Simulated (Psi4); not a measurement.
# InSiNH6 (SMILES N[SiH2][InH2]): M06-L/def2-SVP (core potential)

Aim: the vertical singlet–triplet gap of InSiNH6 at M06-L/def2-SVP (core potential), from 2 runs. 

The results are computed with Psi4 1.11.

2 further runs of the same task are left out: 2 set aside as unsound or not needed. Runs told in other sessions of the task aren't counted.

### 1 The system as given

InSiNH6: 9 atoms, total charge 0, spin state singlet. As SMILES, `N[SiH2][InH2]`. The shape is that of a PBE0-D4/def2-TZVP optimisation. This is one conformer, not always the lowest.

Bond lengths: N1–Si2 1.729 Å, Si2–In3 2.572 Å, N1–H4 1.007 Å, N1–H5 1.008 Å, Si2–H6 1.491 Å, Si2–H7 1.501 Å, In3–H8 1.735 Å, In3–H9 1.730 Å. Some angles: N1–Si2–In3 109.0°, N1–Si2–H6 107.5°, N1–Si2–H7 115.0°, In3–Si2–H6 111.6°, In3–Si2–H7 108.8°, Si2–N1–H4 119.3°, Si2–N1–H5 120.1°, Si2–In3–H8 120.6°, Si2–In3–H9 122.7°, H6–Si2–H7 104.9°.

### 2 The energy at M06-L/def2-SVP (core potential)

File job.py:

```python
import psi4

psi4.set_memory(2200000000)
psi4.set_num_threads(1)
psi4.set_output_file('h6innsi.out', False)

mol = psi4.geometry("""
0 1
N     -0.891500     0.591400    -1.336400
Si     0.373800     0.744000    -0.168700
In     0.267200    -1.255400     1.446100
H     -1.095600    -0.314200    -1.726600
H     -1.035700     1.316000    -2.022500
H      0.170000     2.036500     0.545200
H      1.758900     0.832100    -0.740700
H     -0.551200    -2.716800     0.991900
H      1.004100    -1.233700     3.011600
symmetry c1
""")

psi4.set_options(dict(puream=True, e_convergence=1e-09, d_convergence=1e-08, scf_type='pk', dft_radial_points=99, dft_spherical_points=590))

e = psi4.energy('m06-l/def2-SVP', molecule=mol)
print(f'total energy {e:.8f} hartree = {e * 27.211386:.5f} eV')
```

Started as:

```bash
$ python job.py
```

h6innsi.out:

```text
[...]
    !!!  WARNING: ECP capability is in beta. Please check occupations closely.  !!!
[...]
  Running in c1 symmetry.
[...]
  Nuclear repulsion =  171.526686821222199
[...]
  Multiplicity = 1
[...]
  Nalpha       = 24
  Nbeta        = 24
[...]
    Number of basis functions: 88
[...]
   @RKS iter   1:  -537.68696273095134   -8.68743e-01   8.73934e-03 DIIS/ADIIS
[...]
   @RKS iter  13:  -537.96944443321092   -1.13687e-12   2.24672e-09 DIIS
[...]
    Orbital Energies [Eh]
    ---------------------
    Doubly Occupied:
       1A    -65.804110     2A    -14.157080     3A     -5.241798
       4A     -4.584798     5A     -3.552986     6A     -3.552049
       7A     -3.551530     8A     -3.010012     9A     -2.995177
      10A     -2.994441    11A     -0.802237    12A     -0.715878
      13A     -0.709522    14A     -0.708234    15A     -0.704809
      16A     -0.701455    17A     -0.489563    18A     -0.449658
      19A     -0.378528    20A     -0.356757    21A     -0.314373
      22A     -0.256150    23A     -0.235755    24A     -0.213593
[...]
  @RKS Final Energy:  -537.96944443321092
   => Energetics <=
    Nuclear Repulsion Energy =            171.5266868212221993
    One-Electron Energy =               -1155.9538632588705696
    Two-Electron Energy =                 493.4246281726462371
    DFT Exchange-Correlation Energy =     -46.9668961682088053
    Empirical Dispersion Energy =           0.0000000000000000
    VV10 Nonlocal Energy =                  0.0000000000000000
    Total Energy =                       -537.9694444332109242
[...]
 Multipole Moments:
 ------------------------------------------------------------------------------------
     Multipole            Electronic (a.u.)      Nuclear  (a.u.)        Total (a.u.)
 ------------------------------------------------------------------------------------
 L = 1.  Multiply by 2.5417464519 to convert [e a0] to [Debye]
 Dipole X            :          6.8009222           -6.9317618           -0.1308395
 Dipole Y            :        -41.6987345           41.6890252           -0.0097093
 Dipole Z            :         43.6064175          -44.1356534           -0.5292358
 Magnitude           :                                                    0.5452557
[...]
```

The script printed:

```text
total energy -537.96944443 hartree = -14638.89421 eV
```

Run time: 27 s. Hardware: 1 thread of Intel Xeon 6975P-C (Granite Rapids), shared host; peak memory 1.2 GiB.

### 3 The triplet: energy and gradient at UM06-L/def2-SVP (core potential)

File job.in:

```
memory 2.2 GB

molecule {
  0 3
  N
  Si 1 1.728524
  In 2 2.572264 1 108.97363
  H 1 1.006988 2 119.30977 3 -40.8945
  H 1 1.008252 4 110.71015 2 145.73307
  H 2 1.490552 1 107.45882 4 -161.93911
  H 2 1.501149 6 104.93763 1 122.89153
  H 3 1.735444 2 120.64998 6 138.98249
  H 3 1.7304 8 116.62594 4 176.14054
  units angstrom
  symmetry c1
}

set basis def2-SVP
set reference uks
set puream true
set e_convergence 1e-09
set d_convergence 1e-08
set scf_type pk
set dft_radial_points 99
set dft_spherical_points 590
set maxiter 100

E, wfn = gradient('m06-l', return_wfn=True)
print_variables()
```

Started as:

```bash
$ psi4 -n 1 job.in job.out
```

job.out (excerpt; [...] marks lines left out):

```text
[...]
  Running in c1 symmetry.
[...]
  Nuclear repulsion =  171.526677729748712
[...]
  Multiplicity = 3
[...]
  Nalpha       = 25
  Nbeta        = 23
[...]
    Number of basis functions: 88
[...]
   @UKS iter   1:  -537.57112474032590   -7.59314e-01   8.53092e-03 ADIIS/DIIS
[...]
   @UKS iter  18:  -537.83930213843439   -1.36424e-12   5.71502e-09 DIIS
[...]
   @S^2 Observed:                2.002922217E+00
[...]
    Orbital Energies [Eh]
    ---------------------
    Alpha Occupied:
       1A    -65.870369     2A    -14.204884     3A     -5.304798
       4A     -4.578429     5A     -3.619501     6A     -3.614883
       7A     -3.613044     8A     -2.997876     9A     -2.992450
      10A     -2.989792    11A     -0.848281    12A     -0.708987
      13A     -0.708239    14A     -0.702857    15A     -0.699655
      16A     -0.695002    17A     -0.540066    18A     -0.492205
      19A     -0.411318    20A     -0.386207    21A     -0.355548
      22A     -0.279746    23A     -0.265077    24A     -0.261589
      25A     -0.100708
    Alpha Virtual:
[...]
  @UKS Final Energy:  -537.83930213843439
   => Energetics <=
    Nuclear Repulsion Energy =            171.5266777297487124
    One-Electron Energy =               -1154.7523244655294548
    Two-Electron Energy =                 492.2561056774000576
    DFT Exchange-Correlation Energy =     -46.8697610800537561
    Empirical Dispersion Energy =           0.0000000000000000
    VV10 Nonlocal Energy =                  0.0000000000000000
    Total Energy =                       -537.8393021384343911
  UHF NO Occupations:
  HONO-2 :   23  A 1.9993726
  HONO-1 :   24  A 1.0000000
[...]
 Multipole Moments:
[...]
  -Total Gradient:
     Atom            X                  Y                   Z
    ------   -----------------  -----------------  -----------------
       1       -0.004741631068     0.006304000353    -0.010929867054
       2        0.007105497658    -0.021205353737     0.007196221217
       3        0.001731547892     0.026935285120    -0.008166895786
       4       -0.006569965289     0.002546945628     0.004195903602
       5        0.007253638661    -0.004609979297     0.004590914121
       6        0.000465406839     0.000766537649    -0.001512279534
       7       -0.004377087885     0.005022037249    -0.000229020509
       8       -0.003411506068    -0.005290451264     0.011075576453
       9        0.002582209401    -0.010367714692    -0.005938471522
[...]
```

It took 56 s on 1 thread of Intel Xeon 6975P-C (Granite Rapids), shared host; peak memory 1.2 GiB.

### 4 Results

Level: M06-L/def2-SVP (core potential).

| quantity | value |
| --- | --- |
| singlet: total energy | -537.96944 Eh |
| singlet: dipole moment | 1.39 D |
| singlet: HOMO energy | -5.81 eV |
| singlet: LUMO energy | -2.23 eV |
| singlet: HOMO–LUMO gap | 3.58 eV |
| triplet: total energy | -537.83930 Eh |
| triplet: dipole moment | 4.42 D |
| triplet: HOMO energy (highest over α and β) | -2.74 eV |
| triplet: ⟨S²⟩ | 2.003 |
| triplet: largest force on an atom | 1.450 eV/Å |
| vertical energy of the triplet above the singlet | 3.541 eV |

In words: At this shape the triplet lies 3.54 eV (342 kJ/mol) above the singlet.
